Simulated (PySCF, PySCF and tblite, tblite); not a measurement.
**C5H8OS: conformers and averaged spectra**

Aim: find the conformers of C5H8OS (`S[C@@H]1C[C@@H]2O[C@@H]2C1`), weigh them, and average their properties.

Computed with tblite 0.8.0 (tight binding) and PySCF 2.14.0 (DFT, with response routines of our own); each step states its level. Atoms count from 0 throughout.

### 1 The starting structure

15 atoms, charge 0, multiplicity 1; geometry from: MMFF94s geometry.

Bonds of the start (Å): C1–C2 1.53, C1–C6 1.54, C1–H8 1.09, C2–C3 1.50, C2–H10 1.09, C2–H9 1.10, C3–C5 1.49, C3–H11 1.07, C3–O4 1.45, C5–C6 1.50, C5–H12 1.07, C6–H13 1.10, C6–H14 1.09, O4–C5 1.44, S0–C1 1.85, S0–H7 1.35.

### 2 GFN2-xTB relaxation, conformer 1

Job settings and geometry (Å):

```
{"job": {"xc": "GFN2-xTB", "basis": "xTB", "kind": "relax"}, "charge": 0, "multiplicity": 1}
S      2.063700    -0.540600     1.170000
C      1.058000    -0.254300    -0.353000
C      0.457000     1.153900    -0.354200
C     -0.942700     1.004100     0.175500
O     -1.073900     0.237200     1.400200
C     -1.306700    -0.444500     0.151800
C     -0.144800    -1.214900    -0.410200
H      1.059400    -0.300600     2.041200
H      1.742600    -0.413100    -1.190300
H      0.370300     1.508000    -1.389200
H      1.022800     1.895000     0.204100
H     -1.659500     1.766100    -0.045300
H     -2.297700    -0.779400    -0.089400
H      0.015900    -2.164100     0.119500
H     -0.368700    -1.444800    -1.452500
```

Started as:

```bash
> OMP_NUM_THREADS=1 python ens_run.py task.json out
```

The driver reads the study from task.json and runs its stages one after another.

Output:

```text
step      E/eV     max force
  0    -600.71405    2.250
  1    -600.79690    1.106
  2    -600.81758    0.332
  3    -600.83261    0.306
  4    -600.84600    0.362
  5    -600.85320    0.217
  6    -600.85698    0.135
  7    -600.85991    0.157
  8    -600.86231    0.146
  9    -600.86370    0.112
 10    -600.86457    0.068
 11    -600.86531    0.094
 12    -600.86599    0.084
 13    -600.86647    0.056
 14    -600.86678    0.045
 15    -600.86704    0.046
 16    -600.86727    0.046
 17    -600.86741    0.039
 18    -600.86741    0.039
 19    -600.86746    0.036
 20    -600.86757    0.036
 21    -600.86764    0.036
 22    -600.86774    0.028
 23    -600.86781    0.021
 24    -600.86788    0.020
 25    -600.86793    0.025
 26    -600.86797    0.021
 27    -600.86800    0.014
 28    -600.86802    0.014
 29    -600.86804    0.013
 30    -600.86806    0.009
 31    -600.86807    0.009
 32    -600.86808    0.009
 33    -600.86809    0.007
 34    -600.86810    0.007
 35    -600.86810    0.005
 36    -600.86811    0.005
 37    -600.86811    0.004
 38    -600.86811    0.005
 39    -600.86811    0.004
```

The energy fell by 0.154 eV, and the atoms moved 0.05 Å (root mean square).

**GFN2-xTB relaxation, conformer 2**

Job settings and geometry (Å):

```
{"job": {"xc": "GFN2-xTB", "basis": "xTB", "kind": "relax"}, "charge": 0, "multiplicity": 1}
S      2.473900    -0.931700     0.331500
C      0.668100    -0.835900     0.062800
C      0.293500    -0.064700    -1.195600
C     -1.106400     0.424500    -0.911900
O     -1.195300     1.611200    -0.117400
C     -1.326900     0.370600     0.569800
C     -0.069900    -0.133200     1.220600
H      2.685800     0.398800     0.409000
H      0.297000    -1.869100    -0.013900
H      0.300200    -0.711700    -2.075800
H      0.937300     0.795600    -1.386000
H     -1.890300     0.151000    -1.595200
H     -2.271400     0.075100     1.005900
H      0.501300     0.702700     1.638900
H     -0.301300    -0.829500     2.035200
```

Output:

```text
step      E/eV     max force
  0    -600.61004    1.725
  1    -600.67128    0.828
  2    -600.69236    0.418
  3    -600.72166    0.378
  4    -600.73040    0.281
  5    -600.73609    0.150
  6    -600.73884    0.135
  7    -600.74158    0.112
  8    -600.74341    0.118
  9    -600.74498    0.104
 10    -600.74624    0.083
 11    -600.74719    0.067
 12    -600.74769    0.053
 13    -600.74790    0.037
 14    -600.74790    0.037
 15    -600.74798    0.032
 16    -600.74817    0.017
 17    -600.74821    0.018
 18    -600.74829    0.016
 19    -600.74832    0.016
 20    -600.74837    0.019
 21    -600.74842    0.020
 22    -600.74851    0.023
 23    -600.74864    0.034
 24    -600.74879    0.036
 25    -600.74894    0.028
 26    -600.74908    0.032
 27    -600.74922    0.037
 28    -600.74942    0.040
 29    -600.74964    0.041
 30    -600.74985    0.034
 31    -600.75002    0.035
 32    -600.75019    0.032
 33    -600.75041    0.046
 34    -600.75064    0.045
 35    -600.75078    0.024
 36    -600.75084    0.020
 37    -600.75087    0.016
 38    -600.75091    0.013
 39    -600.75094    0.014
 40    -600.75097    0.011
 41    -600.75099    0.011
 42    -600.75101    0.013
 43    -600.75103    0.011
 44    -600.75104    0.006
 45    -600.75105    0.006
 46    -600.75105    0.005
 47    -600.75106    0.005
 48    -600.75106    0.006
 49    -600.75107    0.005
 50    -600.75107    0.004
```

Gain 0.141 eV; displacement 0.09 Å root mean square.

### 3 Shieldings, conformer 1: PBE0/pcSseg-1

Job settings and geometry (Å):

```
{"job": {"xc": "PBE0", "basis": "pcSseg-1", "kind": "nmr", "pop": true}, "charge": 0, "multiplicity": 1}
S      2.028045    -0.530172     1.171978
C      1.045904    -0.253644    -0.351161
C      0.453032     1.164698    -0.380881
C     -0.952462     0.989040     0.153496
O     -1.044071     0.233687     1.331352
C     -1.306818    -0.429862     0.124270
C     -0.143659    -1.224617    -0.430075
H      1.015507    -0.293011     2.000029
H      1.761601    -0.415847    -1.156740
H      0.401544     1.544535    -1.403003
H      1.043494     1.856087     0.219963
H     -1.676351     1.785708     0.039882
H     -2.319073    -0.787767    -0.013145
H      0.046665    -2.135149     0.137739
H     -0.357773    -1.495696    -1.465617
```

Output:

```text
coarse grid: 13104 points
cycle   1  E = -668.1056069570  dE =  1.193e+00  |g| = 5.495e-01  |ddm| = 3.539e+00
cycle   2  E = -668.0369857257  dE =  6.862e-02  |g| = 8.428e-01  |ddm| = 1.192e+00
cycle   3  E = -668.1666211509  dE = -1.296e-01  |g| = 9.971e-02  |ddm| = 7.837e-01
cycle   4  E = -668.1685581849  dE = -1.937e-03  |g| = 3.272e-02  |ddm| = 1.119e-01
cycle   5  E = -668.1687849783  dE = -2.268e-04  |g| = 6.869e-03  |ddm| = 3.288e-02
cycle   6  E = -668.1687944399  dE = -9.462e-06  |g| = 2.936e-03  |ddm| = 1.101e-02
final grid: 121976 points
cycle   7  E = -668.2240197406  dE = -2.904e-05  |g| = 1.394e-02  |ddm| = 4.110e-02
cycle   8  E = -668.2239641170  dE =  5.562e-05  |g| = 2.141e-02  |ddm| = 2.957e-02
cycle   9  E = -668.2240616416  dE = -9.752e-05  |g| = 1.782e-03  |ddm| = 1.852e-02
cycle  10  E = -668.2240622730  dE = -6.314e-07  |g| = 3.278e-04  |ddm| = 1.962e-03
cycle  11  E = -668.2240622922  dE = -1.914e-08  |g| = 1.137e-04  |ddm| = 4.056e-04
cycle  12  E = -668.2240622949  dE = -2.737e-09  |g| = 3.363e-05  |ddm| = 1.272e-04
cycle  13  E = -668.2240622952  dE = -2.553e-10  |g| = 5.119e-06  |ddm| = 3.380e-05
converged SCF energy = -668.2240622952

GIAO shielding tensors (ppm)
atom      isotropic    diamagn.    paramagn.     s11        s22        s33       span
  0 S      456.941    1055.462    -598.521    215.524    437.473    717.825    502.301
  1 C      147.625     247.127     -99.502    129.550    155.374    157.951     28.402
  2 C      144.243     245.815    -101.572    123.765    143.561    165.403     41.638
  3 C      131.149     250.273    -119.125     85.711    122.611    185.124     99.413
  4 O      299.875     397.615     -97.740    148.457    355.252    395.916    247.459
  5 C      131.142     250.272    -119.130     85.697    122.599    185.129     99.432
  6 C      144.242     245.815    -101.573    123.764    143.556    165.408     41.644
  7 H       28.272      29.586      -1.315     19.369     31.812     33.634     14.265
  8 H       29.120      30.347      -1.227     24.697     26.643     36.020     11.323
  9 H       29.649      29.808      -0.160     25.356     26.859     36.731     11.376
 10 H       29.371      29.396      -0.025     25.073     28.473     34.566      9.493
 11 H       28.482      30.206      -1.724     21.700     25.565     38.181     16.481
 12 H       28.482      30.205      -1.723     21.700     25.565     38.180     16.481
 13 H       29.370      29.394      -0.024     25.073     28.470     34.566      9.493
 14 H       29.649      29.809      -0.160     25.357     26.859     36.732     11.376
```

It took 22 s on 1 thread of Arm Neoverse V1, shared host.

In short: HOMO -6.59 eV, LUMO 1.04 eV; dipole 3.18 D.

### 4 Shieldings, conformer 2: PBE0/pcSseg-1

Job settings and geometry (Å):

```
{"job": {"xc": "PBE0", "basis": "pcSseg-1", "kind": "nmr", "pop": false}, "charge": 0, "multiplicity": 1}
S      2.501620    -0.846078     0.340249
C      0.698188    -0.834520     0.077323
C      0.269641    -0.110534    -1.210819
C     -1.121196     0.408467    -0.891508
O     -1.140243     1.574264    -0.118304
C     -1.332860     0.364743     0.557848
C     -0.087099    -0.184875     1.229988
H      2.638244     0.478141     0.394902
H      0.439551    -1.893871     0.007393
H      0.267633    -0.779487    -2.068965
H      0.934751     0.729038    -1.422920
H     -1.921227     0.298664    -1.612248
H     -2.304664     0.219249     1.011711
H      0.482366     0.634418     1.673371
H     -0.329121    -0.903831     2.010067
```

Output:

```text
coarse grid: 13104 points
cycle   1  E = -668.0969288536  dE =  1.180e+00  |g| = 5.603e-01  |ddm| = 3.532e+00
cycle   2  E = -668.0257391690  dE =  7.119e-02  |g| = 8.591e-01  |ddm| = 1.120e+00
cycle   3  E = -668.1606253545  dE = -1.349e-01  |g| = 9.915e-02  |ddm| = 7.030e-01
cycle   4  E = -668.1625339744  dE = -1.909e-03  |g| = 3.393e-02  |ddm| = 1.114e-01
cycle   5  E = -668.1627832022  dE = -2.492e-04  |g| = 7.898e-03  |ddm| = 3.559e-02
cycle   6  E = -668.1627963263  dE = -1.312e-05  |g| = 3.307e-03  |ddm| = 1.316e-02
cycle   7  E = -668.1627987531  dE = -2.427e-06  |g| = 5.908e-04  |ddm| = 3.590e-03
final grid: 121976 points
cycle   8  E = -668.2184453949  dE = -3.166e-05  |g| = 1.182e-02  |ddm| = 3.535e-02
cycle   9  E = -668.2184012698  dE =  4.413e-05  |g| = 1.918e-02  |ddm| = 2.220e-02
cycle  10  E = -668.2184729300  dE = -7.166e-05  |g| = 1.313e-03  |ddm| = 1.435e-02
cycle  11  E = -668.2184732798  dE = -3.498e-07  |g| = 2.533e-04  |ddm| = 1.368e-03
cycle  12  E = -668.2184732935  dE = -1.363e-08  |g| = 7.093e-05  |ddm| = 3.543e-04
cycle  13  E = -668.2184732944  dE = -9.527e-10  |g| = 3.234e-05  |ddm| = 1.033e-04
cycle  14  E = -668.2184732947  dE = -2.503e-10  |g| = 3.068e-06  |ddm| = 2.929e-05
converged SCF energy = -668.2184732947

GIAO shielding tensors (ppm)
atom      isotropic    diamagn.    paramagn.     s11        s22        s33       span
  0 S      522.128    1054.311    -532.183    387.662    398.670    780.052    392.389
  1 C      136.390     246.156    -109.766     94.194    148.070    166.906     72.712
  2 C      140.316     244.823    -104.507    115.129    135.090    170.729     55.599
  3 C      128.522     251.897    -123.375     87.854    112.362    185.351     97.497
  4 O      256.721     397.932    -141.212     73.747    315.672    380.743    306.997
  5 C      128.518     251.894    -123.376     87.848    112.365    185.341     97.493
  6 C      140.349     244.828    -104.478    115.166    135.135    170.747     55.580
  7 H       30.203      29.290       0.912     23.486     29.751     37.371     13.885
  8 H       28.579      30.452      -1.872     25.861     27.151     32.726      6.864
  9 H       29.319      29.906      -0.587     25.597     27.763     34.596      8.999
 10 H       30.273      29.576       0.697     25.959     30.443     34.416      8.457
 11 H       28.606      30.505      -1.899     21.995     26.030     37.793     15.798
 12 H       28.606      30.503      -1.897     21.994     26.030     37.794     15.800
 13 H       30.268      29.567       0.701     25.957     30.432     34.415      8.457
 14 H       29.320      29.904      -0.584     25.596     27.765     34.601      9.005
```

Wall time 20 s (1 thread of Arm Neoverse V1, shared host).

In short: HOMO -6.85 eV, LUMO 0.61 eV; dipole 1.79 D.

### 5 The ensemble: properties at PBE0/pcSseg-1

Job settings and geometry (Å):

```
{"job": {"study": "conf", "smiles": "S[C@@H]1C[C@@H]2O[C@@H]2C1", "search": {"seed": 3899, "n_embed": 90, "ff_keep": 18, "window": 3.0, "nmax": 10, "temps": [220, 260, 298.15, 340, 380], "t_ref": 298.15, "order": 0.002}, "level": {"nmr": {"xc": "PBE0", "basis": "pcSseg-1"}}, "kind": "conf"}, "charge": 0, "multiplicity": 1}
S      2.028045    -0.530172     1.171978
C      1.045904    -0.253644    -0.351161
C      0.453032     1.164698    -0.380881
C     -0.952462     0.989040     0.153496
O     -1.044071     0.233687     1.331352
C     -1.306818    -0.429862     0.124270
C     -0.143659    -1.224617    -0.430075
H      1.015507    -0.293011     2.000029
H      1.761601    -0.415847    -1.156740
H      0.401544     1.544535    -1.403003
H      1.043494     1.856087     0.219963
H     -1.676351     1.785708     0.039882
H     -2.319073    -0.787767    -0.013145
H      0.046665    -2.135149     0.137739
H     -0.357773    -1.495696    -1.465617
```

Output:

```text
conformer  sym    E(xTB)   E(DFT)   G(298.15 K)  weight  dipole/D
    1     Cs      0.000    0.000    0.000   0.9967    3.176
    2     Cs      2.699    3.856    3.380   0.0033    1.787

mean shielding (ppm) by class
class atoms           220 K      260 K   298.15 K      340 K      380 K
  0 S  0            456.965    457.028    457.157    457.399    457.743
  1 C  1            147.621     147.61    147.588    147.546    147.487
  2 C  2,6          144.241    144.237     144.23    144.215    144.195
  3 C  3,5          131.144    131.142    131.137    131.127    131.113
  4 O  4            299.859    299.817    299.732    299.571    299.344
  5 H  7             28.272     28.274     28.278     28.285     28.295
  6 H  8              29.12     29.119     29.118     29.116     29.114
  7 H  9,14          29.649     29.648     29.648     29.647     29.645
  8 H  10,13         29.371     29.372     29.373     29.377     29.381
  9 H  11,12         28.482     28.482     28.482     28.483     28.483
```

The search (ETKDG and KDG, MMFF94s, GFN2-xTB) embedded 90 structures, kept 4 distinct ones after the force field and 4 after xTB; 2 were carried on (window 3.0 kcal/mol at the search's own energies). Energies: PBE0/pcSseg-1 with D3(BJ).

The conformers at 298 K:

```
no.  group  mirror pair  ΔE xTB  ΔE DFT    ΔG  weight (%)  μ (D)  H7–S0–C1–C2 (°)     A, B, C (GHz)
  1     Cs           no    0.00    0.00  0.00        99.7   3.18               59  3.92, 1.83, 1.81
  2     Cs           no    2.70    3.86  3.38         0.3   1.79               61  5.35, 1.44, 1.30
```

Energies in kcal/mol. ΔG holds xTB vibrations and rotation, symmetry numbers and mirror pairs.

Weights (%) by temperature:

```
no.  220 K  260 K  298 K  340 K  380 K
  1  100.0   99.9   99.7   99.3   98.8
  2    0.0    0.1    0.3    0.7    1.2
```

How the weights hang on the way they are made:

```
                      scheme    1   2  mean μ (D)
             DFT free energy  100   0        3.17
DFT energy, symmetry counted  100   0        3.17
            DFT energy alone  100   0        3.17
xTB energy, symmetry counted   99   1        3.16
             xTB free energy   98   2        3.14
       lowest conformer only  100   0        3.18
               equal weights   50  50        2.48
```

Shifts against references run at the same level (¹H TMS 31.72, ¹⁷O H2O 336.1, ¹³C TMS 186.9, ³³S CS2 504 ppm of shielding), by class of atoms, at 298 K:

```
   atoms                         environment  no. 1  no. 2  average
  C3, C5                 epoxide ring carbon   55.8   58.4     55.8
  C2, C6                   sp3 CH2 in a ring   42.7   46.6     42.7
      C1                  sp3 CH bonded to S   39.3   50.5     39.3
      H7          hydrogen on a thiol sulfur   3.45   1.51     3.44
H11, H12  hydrogen on an epoxide ring carbon   3.23   3.11     3.23
      H8   hydrogen on an sp3 CH bonded to S   2.60   3.14     2.60
H10, H13    hydrogen on an sp3 CH2 in a ring   2.35   1.45     2.34
 H9, H14    hydrogen on an sp3 CH2 in a ring   2.07   2.40     2.07
      S0                        thiol sulfur     47    -18       47
      O4                        ether oxygen   36.2   79.4     36.3
```

Effective distances for nuclear Overhauser effects, ⟨r⁻⁶⟩^(−1/6) over all pairs of two classes (Å): H9···H10 1.99; H8···H9 2.40; H8···H10 2.75; H7···H10 2.79; H9···H11 2.81; H10···H11 3.03; H7···H8 3.25; H7···H9 3.92.

### 6 Results

| quantity | value |
| --- | --- |
| conformers | 2; the first in weight is no. 1 (Cs), 100 % at 298 K |
| root-mean-square dipole | 3.17 D |
| averaged ¹³C shifts (PBE0/pcSseg-1) | 55.8, 42.7, 39.3 ppm |
| averaged ¹H shifts (PBE0/pcSseg-1) | 3.44, 3.23, 2.60, 2.34, 2.07 ppm |

What this shows: At 298 K conformer 1 holds 100 % of the ensemble (100 % at 220 K, 99 % at 380 K). Protons on O, N, S or Se exchange and bind to solvent, so their values hold for the lone molecule only.
